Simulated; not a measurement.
**The Yb atom: r²SCAN0 and r²SCANh against r²SCAN**

How do the levels and moments change when part of the exchange is made exact, and what does it cost? r²SCAN is run first for comparison.

Computed with an electronic-structure code (DFT, plane waves (500 eV) with PBE-made PAW files, scalar-relativistic; functionals as named at each step, unless a step says otherwise).

## Step 1: The system in its box

The box measures 14.0 × 14.4 × 14.8 Å; its three sides differ, so that it imposes no cubic symmetry.

As a file:

```
Yb
1.0
    14.00000    0.00000    0.00000
     0.00000   14.40000    0.00000
     0.00000    0.00000   14.80000
Yb
1
Direct
  0.50000 0.50000 0.50000
```

## Step 2: r²SCAN single point

The run with r²SCAN.

The input, input.yaml:

```yaml
crystal:
  lattice:
    - [14.0, 0.0, 0.0]
    - [0.0, 14.4, 0.0]
    - [0.0, 0.0, 14.8]
  atoms:
    - { symbol: Yb, position: [0.5, 0.5, 0.5], spin: 0.01 }
  symmetry: { detect: false, time_reversal: true }
hamiltonian:
  xc: r2scan
  pseudopotentials:
    kind: paw
    paw:
      Yb: "pseudopotentials/Yb.paw"
basis:
  ecutwfc: 500
  fft_grid_basis: typed
kpoints:
  mp_grid: { grid: [1, 1, 1], shift: [0, 0, 0] }
magnetization:
  spin_polarized: true
scf:
  occupations: { method: fermi_dirac, width: 0.01 }
```

On the command line:

```
dft run input.yaml --threads 4 --pin off --max-ram 10240MiB --backend cpu --events-out ev --progress --plain --runs-dir out
```

Log, shortened:

```text
Warning: where an SCF of this run starts from atoms to list the orders of its open shells, Yb (site 0, from 0) starts with 0.44 μB on its 4f shell, in the place of the 0.01 μB that the deck gives it: an open f shell starts with all that it can hold by Hund's first rule. To start from [...]
Warning: RAYON_NUM_THREADS=4 ignored (pool sized by the plan → 4); use --threads N
[...]
Pseudopotentials: kind: paw
Pseudopotential: Yb, paw, valence charge 24, recommended cutoff 500 eV (meta_gga), <dir>
Functional definition: r2SCAN
[...]
Crystal: 1 atoms, lattice volume = 2983.680 Å³
Basis set: ecut = 500 eV, 75747 PW (Γ), exchange–correlation on 432×432×432 points (64 copies of the dense FFT grid, shifted against one another)
Bands: 17, of which v1, the nominal top of the filled ones, is band 12 counted from 1 (11 counted from 0)
Symmetry: 1 space group operations
k-points: 1
[...]
Starting moments: Σ|m| = 0.01 μB on 1 of 1 site
[...]
WARN: the starting moments were not kept: the SCF closed with an absolute magnetisation of 3.6e-5 μB, where they sum to 0.01 μB in size (1 site). That is at most 0.1 of that sum. Measured as dr2_m measures the in/out step, that magnetisation stands 6.9e-11 eV from none, at or under the [...]
this state was not tested for a lower state beside it, because the mixer in use, unlike msr1, does not test its closes by its own steps (another_mixer; see scf.mixing.algorithm and scf.lower_state_search)
SCF converged after 24 iterations
Magnetization: 0.0000 μB (12.0000 up, 12.0000 down)
Absolute magnetization: 0.0000 μB (∫|ρ↑−ρ↓|, with the PAW one-centre terms)
Spin contamination: 0.0000 ħ² per cell (⟨S²⟩ above its minimum at these occupations)
Per-site moments (μB) at R_I (Å): [(-1.3489395339180981e-8, 5.775)]
Free energy (F): -13803.811208 eV
[...]
E sigma→0 (E₀):  -13803.811208 eV
Fermi energy:    -1.799622 eV
[...]
--- Band table (eV) ---
  k-point 0 ↑: bands = ["-56.3228", "-28.2450", "-28.2450", "-28.2450", "-3.8158", "-2.8344", "-2.8344", "-2.8344", "-2.8344", "-2.8344", "-2.8344", "-2.8344", "-0.7748", "-0.7734", "-0.7716", "-0.2611", "-0.2602"]
[...]
```

Wall time 18 min (4 threads of Arm Neoverse V1, shared host); peak memory 5.8 GiB.

## Step 3: r²SCAN0 single point

The run with r²SCAN0.

Changes to input.yaml since step 2:

```diff
@@ -9,3 +9,3 @@
 hamiltonian:
-  xc: r2scan
+  xc: r2scan0
   pseudopotentials:
@@ -23 +23,6 @@
   occupations: { method: fermi_dirac, width: 0.01 }
+output:
+  write_density: true
+  write_potential: true
+  elf: true
+  volumetric_format: npy
```

On the command line:

```
dft run input.yaml --threads 4 --pin off --max-ram 10240MiB --backend cpu --events-out ev --progress --plain --runs-dir out
```

Log:

```text
Warning: RAYON_NUM_THREADS=4 ignored (pool sized by the plan → 4); use --threads N
Engine: dft, aarch64-unknown-linux-gnu
[... 2 set-up lines as earlier in the session ...]
Functional definition: r2SCAN0
  parameter a = 0.25
  parameter k0 = 0.174
  parameter k1 = 0.065
  parameter a1 = 4.9479
  exchange = (1 - a)*r2scan_x(k0 = k0, k1 = k1, a1 = a1) + a*exact_x
  correlation = r2scan_c
Crystal: 1 atoms, lattice volume = 2983.680 Å³
Basis set: ecut = 500 eV, 75747 PW (Γ), exchange–correlation on 432×432×432 points (64 copies of the dense FFT grid, shifted against one another)
Bands: 17, of which v1, the nominal top of the filled ones, is band 12 counted from 1 (11 counted from 0)
[... 1 set-up line as earlier in the session ...]
k-points: 1
Non-local potential: Yb, projectors of the file, l = 0: 3, l = 1: 2, l = 2: 2, l = 3: 3
PAW form: soft (Blöchl's): semilocal exchange-correlation on the pseudo side does not see the compensation charge
PAW frozen core: Yb, regenerated for the run's functional, and the local potential with it (the file was generated under x = pbe(κ = 0.804, μ = 0.2195149727645171), c = pbe(β = 0.06672455060314922))
PAW one-centre angular grid: Yb, 2702 points (default); XC on 160 Gauss nodes
Initial density: superposition of atomic densities (neutral atoms: chi_scale 0, normalization atom)
Starting moments: Σ|m| = 0.01 μB on 1 of 1 site
Initial wavefunctions: pseudopotential atomic-orbital guess
Functional: x = r2scan, c = r2scan; τ floored in thin density (d = 2e-4 eV/Å³), warm-up for x = 0.75 r2scan + 0.25 exact, c = r2scan; τ floored in thin density (d = 2e-4 eV/Å³)
iter 1 solved again at ethr=6.10e-3 eV; its pass at ethr=1.00e-1 eV (dr2=1.46e0 eV) is discarded
SCF iter   1: F=—  HF=-13804.578960 eV  |F-HF|=—  |Δ(HF+E_count)|=         —  Δρ=4.11e-3 (↑3.99e-3 ↓4.11e-3)  dr2=1.55e0  dr2_τ=4.52e-4  dr2_m=1.08e-4  M=0.000 μB ∫|m|=0.000 μB  β_m=0.30  ethr=6.10e-3  ⟨swp⟩=2.0  Hψ=148  notcnv=0
preconditioner: auto → none  [insulator: Δε(μ)=3.331 eV  Ē_g=5.212 eV  σ=0.010 eV  W_gap=1.00  n_scr=84 (ndim 8)  ℏωp=2.7 eV  f_vac=0.910  D(μ)=0.00/eV (n_scr^D=0)]
iter 2 solved again at ethr=3.01e-4 eV; its pass at ethr=6.10e-3 eV (dr2=7.23e-2 eV) is discarded
SCF iter   2: F=—  HF=-13803.812215 eV  |F-HF|=—  |Δ(HF+E_count)|=   7.67e-1  Δρ=8.46e-4 (↑7.64e-4 ↓8.46e-4)  dr2=6.79e-2  dr2_τ=4.93e-3  dr2_m=5.15e-5  M=0.000 μB ∫|m|=0.000 μB  β_m=0.30  ethr=3.01e-4  ⟨swp⟩=3.0  Hψ=201  notcnv=0  defer=10
SCF iter   3: F=—  HF=-13803.818659 eV  |F-HF|=—  |Δ(HF+E_count)|=   6.44e-3  Δρ=4.92e-4 (↑4.35e-4 ↓4.92e-4)  dr2=2.16e-2  dr2_τ=3.99e-5  dr2_m=2.54e-5  M=0.000 μB ∫|m|=0.000 μB  β_m=0.30  ethr=2.83e-4  ⟨swp⟩=5.0  Hψ=92  notcnv=0
SCF iter   4: F=—  HF=-13803.821103 eV  |F-HF|=—  |Δ(HF+E_count)|=   2.44e-3  Δρ=1.22e-4 (↑8.69e-5 ↓1.22e-4)  dr2=1.27e-3  dr2_τ=5.05e-5  dr2_m=1.51e-5  M=0.000 μB ∫|m|=0.000 μB  β_m=0.30  ethr=9.00e-5  ⟨swp⟩=4.5  Hψ=98  notcnv=0  defer=5
SCF iter   5: F=—  HF=-13803.824250 eV  |F-HF|=—  |Δ(HF+E_count)|=   3.15e-3  Δρ=6.75e-5 (↑6.75e-5 ↓3.83e-5)  dr2=4.46e-4  dr2_τ=4.87e-6  dr2_m=7.02e-6  M=0.000 μB ∫|m|=0.000 μB  β_m=0.30  ethr=5.30e-6  ⟨swp⟩=13.0  Hψ=188  notcnv=2  defer=6
Mixer restart at iter 5: flushing history
spin-set hold released at iteration 5 (site moments contracting): the magnetisation degrees of freedom join the quasi-Newton model from the next iteration; the mixer history was flushed
SCF iter   6: F=—  HF=-13803.824215 eV  |F-HF|=—  |Δ(HF+E_count)|=   3.57e-5  Δρ=4.76e-5 (↑4.76e-5 ↓2.72e-5)  dr2=2.15e-4  dr2_τ=4.57e-7  dr2_m=3.35e-6  M=0.000 μB ∫|m|=0.000 μB  β_m=0.53  ethr=1.86e-6  ⟨swp⟩=3.0  Hψ=78  notcnv=0  defer=10
SCF iter   7: F=—  HF=-13803.824120 eV  |F-HF|=—  |Δ(HF+E_count)|=   9.46e-5  Δρ=1.85e-5 (↑1.41e-5 ↓1.85e-5)  dr2=2.59e-5  dr2_τ=4.60e-7  dr2_m=1.57e-7  M=0.000 μB ∫|m|=0.000 μB  β_m=0.40  ethr=8.98e-7  ⟨swp⟩=4.0  Hψ=100  notcnv=0  defer=10
SCF iter   8: F=—  HF=-13803.824103 eV  |F-HF|=—  |Δ(HF+E_count)|=   1.73e-5  Δρ=4.46e-6 (↑2.41e-6 ↓4.46e-6)  dr2=1.36e-6  dr2_τ=1.14e-7  dr2_m=7.16e-8  M=0.000 μB ∫|m|=0.000 μB  β_m=0.59  ethr=1.08e-7  ⟨swp⟩=12.5  Hψ=151  notcnv=1  defer=5
SCF iter   9: F=—  HF=-13803.824102 eV  |F-HF|=—  |Δ(HF+E_count)|=   3.71e-7  Δρ=2.39e-6 (↑2.39e-6 ↓1.27e-6)  dr2=4.38e-7  dr2_τ=2.90e-8  dr2_m=1.36e-8  M=0.000 μB ∫|m|=0.000 μB  β_m=0.64  ethr=5.67e-9  ⟨swp⟩=7.0  Hψ=144  notcnv=0  defer=3
SCF iter  10: F=-13803.824101 eV  HF=-13803.824101 eV  |F-HF|=1.52e-8  |Δ(HF+E_count)|=   7.42e-7  Δρ=6.82e-7 (↑6.82e-7 ↓3.24e-7)  dr2=4.39e-8  dr2_τ=3.30e-10  dr2_m=1.94e-9  M=0.000 μB ∫|m|=0.000 μB  ethr=1.82e-9  ⟨swp⟩=4.0  Hψ=94  notcnv=0  defer=3
SCF 1 converged in 10 iterations: F = -13803.824101 eV  dr2 = 4.39e-8
the exchange loop starts from a state that holds at most 0.1 of the starting moments in size: the semilocal warm-up ended with an absolute magnetisation of 1.2e-4 μB, where they sum to 0.01 μB in size (1 site). The loop is not seeded from them.
Initial density: handed on by an earlier stage of this run
Starting moments: Σ|m| = 0.01 μB on 1 of 1 site; this step starts from the density that it was given
Initial wavefunctions: those handed on with the density
Functional: x = 0.75 r2scan + 0.25 exact, c = r2scan; τ floored in thin density (d = 2e-4 eV/Å³)
Exchange kernel: α = 0.2500, full range, Wigner–Seitz truncation, v(0) = 7101.2511 eV·Å³, q-mesh 1×1×1, nearest image of the exchange supercell L = 14.00 Å, pair-density grid 64×72×72, without the augmentation charges, whose exchange is taken in its separable form (sized by the pseudopotential files, 108×108×108 at the most)
Frozen-core exchange: fock
iter 1 solved again at ethr=3.36e-6 eV; its pass at ethr=1.00e-1 eV (dr2=8.06e-4 eV) is discarded
SCF iter   1: F=—  HF=-13798.945878 eV  |F-HF|=—  |Δ(HF+E_count)|=         —  Δρ=8.48e-4 (↑8.47e-4 ↓8.48e-4)  dr2=6.67e-2  dr2_τ=3.34e-4  dr2_m=8.38e-7  M=0.000 μB ∫|m|=0.002 μB  β_m=0.30  ethr=3.36e-6  ⟨swp⟩=16.5  Hψ=320  notcnv=0
eigensolver tolerance schedule calibrated: the retry pair's looser diagonalisation under-reported the residual by θ = 0.99 (0.22/decade); ethr = c·dr2/N_el runs at the constant in force after the calibration composes with the one it found (an armed cap, an earlier calibration), c = 2.1e-2
preconditioner: auto → none  [insulator: Δε(μ)=3.919 eV  Ē_g=6.208 eV  σ=0.010 eV  W_gap=1.00  n_scr=84 (ndim 8)  ℏωp=2.7 eV  f_vac=0.910  D(μ)=0.00/eV (n_scr^D=0)]
SCF iter   2: F=—  HF=-13798.870582 eV  |F-HF|=—  |Δ(HF+E_count)|=   7.53e-2  Δρ=1.22e-4 (↑1.21e-4 ↓1.22e-4)  dr2=1.59e-3  dr2_τ=4.01e-4  dr2_m=7.63e-8  M=0.000 μB ∫|m|=0.001 μB  β_m=0.33  ethr=3.36e-6  ⟨swp⟩=6.0  Hψ=168  notcnv=0  defer=10
SCF iter   3: F=—  HF=-13798.880201 eV  |F-HF|=—  |Δ(HF+E_count)|=   9.62e-3  Δρ=1.74e-4 (↑1.74e-4 ↓1.74e-4)  dr2=2.42e-3  dr2_τ=2.33e-5  dr2_m=2.74e-9  M=0.000 μB ∫|m|=0.001 μB  β_m=0.37  ethr=1.16e-6  ⟨swp⟩=6.0  Hψ=168  notcnv=0  defer=10
SCF iter   4: F=—  HF=-13798.878148 eV  |F-HF|=—  |Δ(HF+E_count)|=   2.05e-3  Δρ=5.51e-5 (↑5.51e-5 ↓5.50e-5)  dr2=2.27e-4  dr2_τ=9.58e-6  dr2_m=1.40e-8  M=0.000 μB ∫|m|=0.001 μB  β_m=0.54  ethr=1.16e-6  ⟨swp⟩=6.0  Hψ=136  notcnv=0
SCF iter   5: F=—  HF=-13798.878013 eV  |F-HF|=—  |Δ(HF+E_count)|=   1.34e-4  Δρ=1.48e-5 (↑1.48e-5 ↓1.48e-5)  dr2=1.52e-5  dr2_τ=5.04e-7  dr2_m=2.90e-9  M=0.000 μB ∫|m|=0.000 μB  β_m=0.58  ethr=1.86e-7  ⟨swp⟩=5.0  Hψ=136  notcnv=0  defer=10
SCF iter   6: F=-13798.877986 eV  HF=-13798.877988 eV  |F-HF|=1.78e-6  |Δ(HF+E_count)|=   2.56e-5  Δρ=3.58e-6 (↑3.58e-6 ↓3.58e-6)  dr2=7.90e-7  dr2_τ=5.46e-8  dr2_m=2.63e-9  M=0.000 μB ∫|m|=0.000 μB  ethr=1.19e-8  ⟨swp⟩=6.0  Hψ=140  notcnv=0  defer=4
SCF 2 stopped early in 6 iterations: F = -13798.877986 eV  dr2 = 7.90e-7
hybrid outer 1: dexx = +9.490e-3 eV, tail = 4.84e-5 eV
Exchange kernel: α = 0.2500, full range, Wigner–Seitz truncation, v(0) = 7101.2511 eV·Å³, q-mesh 1×1×1, nearest image of the exchange supercell L = 14.00 Å, pair-density grid 64×72×72, without the augmentation charges, whose exchange is taken in its separable form (sized by the pseudopotential files, 108×108×108 at the most)
Frozen-core exchange: fock
SCF iter   1: F=—  HF=-13798.877713 eV  |F-HF|=—  |Δ(HF+E_count)|=         —  Δρ=7.44e-6 (↑7.44e-6 ↓7.30e-6)  dr2=4.01e-6  dr2_τ=1.17e-7  dr2_m=1.40e-9  M=0.000 μB ∫|m|=0.000 μB  β_m=0.30  ethr=1.01e-6  ⟨swp⟩=20.0  Hψ=145  notcnv=2
preconditioner: auto → none  [insulator: Δε(μ)=3.872 eV  Ē_g=5.333 eV  σ=0.010 eV  W_gap=1.00  n_scr=84 (ndim 8)  ℏωp=2.7 eV  f_vac=0.909  D(μ)=0.00/eV (n_scr^D=0)]
SCF iter   2: F=—  HF=-13798.877713 eV  |F-HF|=—  |Δ(HF+E_count)|=   4.01e-7  Δρ=3.60e-6 (↑3.60e-6 ↓3.59e-6)  dr2=8.33e-7  dr2_τ=9.47e-9  dr2_m=1.65e-9  M=0.000 μB ∫|m|=0.000 μB  β_m=0.36  ethr=1.65e-8  ⟨swp⟩=9.0  Hψ=109  notcnv=0  defer=1
iter 3 solved again at ethr=2.49e-10 eV; its pass at ethr=3.45e-9 eV (dr2=5.98e-8 eV) is discarded
SCF iter   3: F=—  HF=-13798.877713 eV  |F-HF|=—  |Δ(HF+E_count)|=   4.73e-7  Δρ=1.10e-6 (↑1.10e-6 ↓1.10e-6)  dr2=6.11e-8  dr2_τ=5.50e-9  dr2_m=1.76e-9  M=0.000 μB ∫|m|=0.000 μB  β_m=0.57  ethr=2.49e-10  ⟨swp⟩=3.0  Hψ=194  notcnv=0  defer=10
SCF iter   4: F=—  HF=-13798.877712 eV  |F-HF|=—  |Δ(HF+E_count)|=   4.66e-7  Δρ=1.25e-6 (↑1.23e-6 ↓1.25e-6)  dr2=1.16e-7  dr2_τ=1.90e-9  dr2_m=8.49e-10  M=0.000 μB ∫|m|=0.000 μB  β_m=0.55  ethr=2.49e-10  ⟨swp⟩=6.0  Hψ=148  notcnv=0  defer=5
SCF iter   5: F=-13798.877712 eV  HF=-13798.877712 eV  |F-HF|=3.90e-8  |Δ(HF+E_count)|=   4.78e-7  Δρ=4.46e-7 (↑4.40e-7 ↓4.46e-7)  dr2=1.31e-8  dr2_τ=1.40e-10  dr2_m=3.98e-10  M=0.000 μB ∫|m|=0.000 μB  ethr=2.49e-10  ⟨swp⟩=8.0  Hψ=130  notcnv=0  defer=1
SCF 3 converged in 5 iterations: F = -13798.877712 eV  dr2 = 1.31e-8
hybrid outer 2: dexx = +5.283e-7 eV, tail = 5.78e-8 eV, Δε = 8.50e-3 eV (about 4.57e-4 eV left of the loop's levels)
Exchange kernel: α = 0.2500, full range, Wigner–Seitz truncation, v(0) = 7101.2511 eV·Å³, q-mesh 1×1×1, nearest image of the exchange supercell L = 14.00 Å, pair-density grid 64×72×72, without the augmentation charges, whose exchange is taken in its separable form (sized by the pseudopotential files, 108×108×108 at the most)
Frozen-core exchange: fock
SCF iter   1: F=—  HF=-13798.877712 eV  |F-HF|=—  |Δ(HF+E_count)|=         —  Δρ=4.30e-7 (↑4.23e-7 ↓4.30e-7)  dr2=9.11e-9  dr2_τ=2.60e-10  dr2_m=4.90e-10  M=0.000 μB ∫|m|=0.000 μB  β_m=0.30  ethr=4.17e-9  ⟨swp⟩=14.0  Hψ=126  notcnv=0
preconditioner: auto → none  [insulator: Δε(μ)=3.873 eV  Ē_g=5.335 eV  σ=0.010 eV  W_gap=1.00  n_scr=84 (ndim 8)  ℏωp=2.7 eV  f_vac=0.909  D(μ)=0.00/eV (n_scr^D=0)]
SCF iter   2: F=-13798.877712 eV  HF=-13798.877712 eV  |F-HF|=5.14e-9  |Δ(HF+E_count)|=   2.12e-8  Δρ=2.60e-7 (↑2.50e-7 ↓2.60e-7)  dr2=2.45e-9  dr2_τ=8.17e-11  dr2_m=3.80e-10  M=0.000 μB ∫|m|=0.000 μB  ethr=3.78e-11  ⟨swp⟩=5.0  Hψ=92  notcnv=0  defer=4
SCF 4 converged in 2 iterations: F = -13798.877712 eV  dr2 = 2.45e-9
hybrid outer 3: dexx = +1.274e-9 eV, tail = 1.11e-8 eV, magnetization decayed to 0.8842 of itself (not accepted), Δε = 1.35e-4 eV (about 2.95e-4 eV left of the loop's levels)
Exchange kernel: α = 0.2500, full range, Wigner–Seitz truncation, v(0) = 7101.2511 eV·Å³, q-mesh 1×1×1, nearest image of the exchange supercell L = 14.00 Å, pair-density grid 64×72×72, without the augmentation charges, whose exchange is taken in its separable form (sized by the pseudopotential files, 108×108×108 at the most)
Frozen-core exchange: fock
SCF iter   1: F=—  HF=-13798.877712 eV  |F-HF|=—  |Δ(HF+E_count)|=         —  Δρ=2.36e-7 (↑2.34e-7 ↓2.36e-7)  dr2=1.56e-9  dr2_τ=8.64e-11  dr2_m=4.70e-10  M=0.000 μB ∫|m|=0.000 μB  β_m=0.30  ethr=4.17e-9  ⟨swp⟩=14.5  Hψ=108  notcnv=0
SCF iter   2: F=-13798.877712 eV  HF=-13798.877712 eV  |F-HF|=1.61e-9  |Δ(HF+E_count)|=   2.29e-9  Δρ=1.91e-7 (↑1.85e-7 ↓1.91e-7)  dr2=9.22e-10  dr2_τ=5.24e-11  dr2_m=4.15e-10  M=0.000 μB ∫|m|=0.000 μB  ethr=6.47e-12  ⟨swp⟩=6.5  Hψ=119  notcnv=0  defer=2
SCF 5 converged in 2 iterations: F = -13798.877712 eV  dr2 = 9.22e-10
hybrid outer 4: dexx = +3.722e-10 eV, tail = 4.65e-9 eV, Δε = 3.07e-5 eV (about 3.25e-5 eV left of the loop's levels)
WARN: the starting moments were not kept: the SCF closed with an absolute magnetisation of 6.0e-5 μB, where they sum to 0.01 μB in size (1 site). That is at most 0.1 of that sum. Measured as dr2_m measures the in/out step, that magnetisation stands 5.5e-10 eV from none, at or under the dr2_threshold of 1.0e-7 eV: it is no larger than a step whose dr2_m would equal this threshold. The system may hold no moment; this SCF shows only that its start led to no more than that. This SCF took its magnetisation from the state that an earlier stage of the run handed on, and the starting moments (crystal.atoms[].spin, magnetization.per_species, magnetization.initial_magnetization, or on a non-collinear deck that types none of these the spinor_matrix: blocks that start its atoms; where the total moment is fixed, keep their sum and leave initial_magnetization as it is) reach it only through that state. Under a hybrid functional, moments that its semilocal warm-up loses can be held through it (magnetization.spin_locking: {lock_spins: true, release_at_the_exchange_loop: true}, refused in a deck that types no crystal.atoms[].spin or magnetization.per_species, and beside md: or magnetic_configurations:, beside output.atomic_orbital_hamiltonian at one k-point under exchange of full range, and beside output.current_voltage). To try another start, change the starting moments or, where the run itself opened from a saved state (the deck's checkpoint.read, a session's seed or a resume), run it without that state.
WARN: The output density's exchange-correlation potential varies sharply where the density is thin. Do not read a vacuum level from v_tot or v_xc, or from such a field of the output density. On a cell that repeats whose density bears no net charge and no dipole along the vacuum's axis use v_es (v_loc + v_h of the components); under efield.dipole_correction with no amplitude use v_es + v_field, which holds any external_charges[].barrier, or the levels of the report's work_function block, which leave it out; under a non-zero efield.amplitude the vacuum is tilted and has no level; on a cell that repeats and bears such a dipole with no correction it is tilted too, and efield.dipole_correction with no amplitude gives each side of its ramp a level where efield: is served; in a cell that repeats whose density bears a net charge (total_charge, or a fill off its count) it is curved and has none; of a slab under crystal.periodic whose density bears no net charge use v_es, which has a level on each side, short of where the two are joined; of another it falls or rises all the way out and has none; of a slab beside external_charges read slab_vacuum_level instead, which it has where they leave it neutral. The grid or the basis barely resolves most such structure, and the values can differ between equally converged runs; as a rule a tighter scf.convergence.dr2_threshold does not remove it. Where the density itself ripples (under the LDA too) a higher basis.ecutwfc lessens it. The files hold the spikes' plane waves up to the density's cutoff. Files: v_tot_of_output_density and the like, and their columns of v_z.tsv (output.write_potential); v_xc_of_output_density and the like, and their columns of v_comp_z.tsv (output.write_potential_components). Measured: with its Gaussian average of σ = 0.25 Å subtracted twice, the exchange-correlation potential is over 0.1 eV at 571129 of the grid points where the equally averaged density (valence and model cores) is under 1e-3 e/Å³, and 7.58 eV at the most among them, at an averaged density of 8.4e-5 e/Å³. The input density's (outcome.potential() and, of a run that writes arrays, v_tot and v_xc) is over 0.1 eV, so measured, at 576261 points of its own thin density, 7.65 eV at the most. See output.write_potential in the manual, Limitations
this state was not tested for a lower state beside it, because the functional holds exact exchange (a hybrid, or Hartree-Fock), whose exchange loop this test does not read (fock_operator); the stability check (scf.self_checks: high) cannot read this state: a pseudopotential is PAW: the check reads norm-conserving sets alone
hybrid SCF converged: 4 outer / 15 inner (+10 warm-up), last move |dexx| = 3.72e-10 eV, tail = 4.65e-9 eV
Magnetization: 0.0000 μB (12.0000 up, 12.0000 down)
Absolute magnetization: 0.0001 μB (∫|ρ↑−ρ↓|, with the PAW one-centre terms)
Spin contamination: 0.0000 ħ² per cell (⟨S²⟩ above its minimum at these occupations)
Per-site moments (μB) at R_I (Å): [(6.990236619109836e-10, 5.775)]
Free energy (F): -13798.877712 eV
Frozen-core exchange: fock
Harris-Foulkes:  -13798.877712 eV  (|F-HF|=1.61e-9)
Internal energy: -13798.877712 eV  (E = F + TS)
E sigma→0 (E₀):  -13798.877712 eV
Fermi energy:    -2.371943 eV
--- Per-component energies (eV) ---
  E_band       = -384.589334
  E_kinetic    = 336.852198
  E_local      = -11610.699705  (includes V_loc(G=0)·N_el)
  E_nonlocal   = 563.483286
  E_hartree    = 5242.999010
  E_xc         = -116.800042
  E_vxc        = -163.814552  (∫ρ·V_xc dr)
  E_exx        = -106.997371  (= α·E_x^exact, valence–valence)
  E_paw        = -7293.454491  (= ΣΔE_a)
  E_vpaw       = 208.132882  (= ΣTr[D̂ρ^β])
  E_aug_tail   = 0.000002  (compensation charges beyond the density's cutoff)
  E_vtau       = 9.452174  (kinetic-family band-sum trace: ∫τ·v_τ [+ j·A + Jᵃ·Aᵃ] dr)
  E_ewald      = -816.690699
  E_core_change = 2.430101  (= ΣΔE_core)
  E_smearing   = -0.000000  (= −TS)
  E_closure    = 0.000000  (closes the sum)
  Σ components = -13798.877712   (vs F -13798.877712, Δ=-1.82e-12)
--- Band table (eV) ---
  k-point 0 ↑: bands = ["-59.0338", "-29.8454", "-29.8454", "-29.8454", "-5.6315", "-5.6315", "-5.6315", "-5.6315", "-5.6315", "-5.6315", "-5.6315", "-4.3041", "-0.4316", "-0.4286", "-0.4250"]
  k-point 0 ↓: bands = ["-59.0338", "-29.8454", "-29.8454", "-29.8454", "-5.6315", "-5.6315", "-5.6315", "-5.6315", "-5.6315", "-5.6315", "-5.6315", "-4.3041", "-0.4316", "-0.4286", "-0.4250"]
  guard bands above this table: 2 of the run's 17 bands. The solve was not asked for them (output.publish_guard_bands: true or output.eigenvalues: true publishes all)
```

Wall time 4.1 min (4 threads of Arm Neoverse V1, shared host); peak memory 6.6 GiB.

Density in a lattice plane of the grid's cell (edges 14.00 and 14.80 Å, at 0.500 of the third edge), which holds Yb. It is the smooth density of the valence electrons, not physical close to the nuclei.

Ten even steps from '0' (0.00 e/Å³) to '9' (41.81 e/Å³):
```
0000000000000000000000
0000000000000000000000
0000000000000000000000
0000000000000000000000
0000000000000000000000
0000000000000000000000
0000000000000000000000
0000000000000000000000
0000000000000000000000
0000000000191000000000
0000000000000000000000
0000000000000000000000
0000000000000000000000
0000000000000000000000
0000000000000000000000
0000000000000000000000
0000000000000000000000
0000000000000000000000
0000000000000000000000
0000000000000000000000
```
Columns run along the first of these edges and rows up along the second, over one cell in 22 and 20 even steps from the bottom left corner. Atoms in the plane (fractional): Yb at (0.50, 0.50).

[end of part 1 of 2]
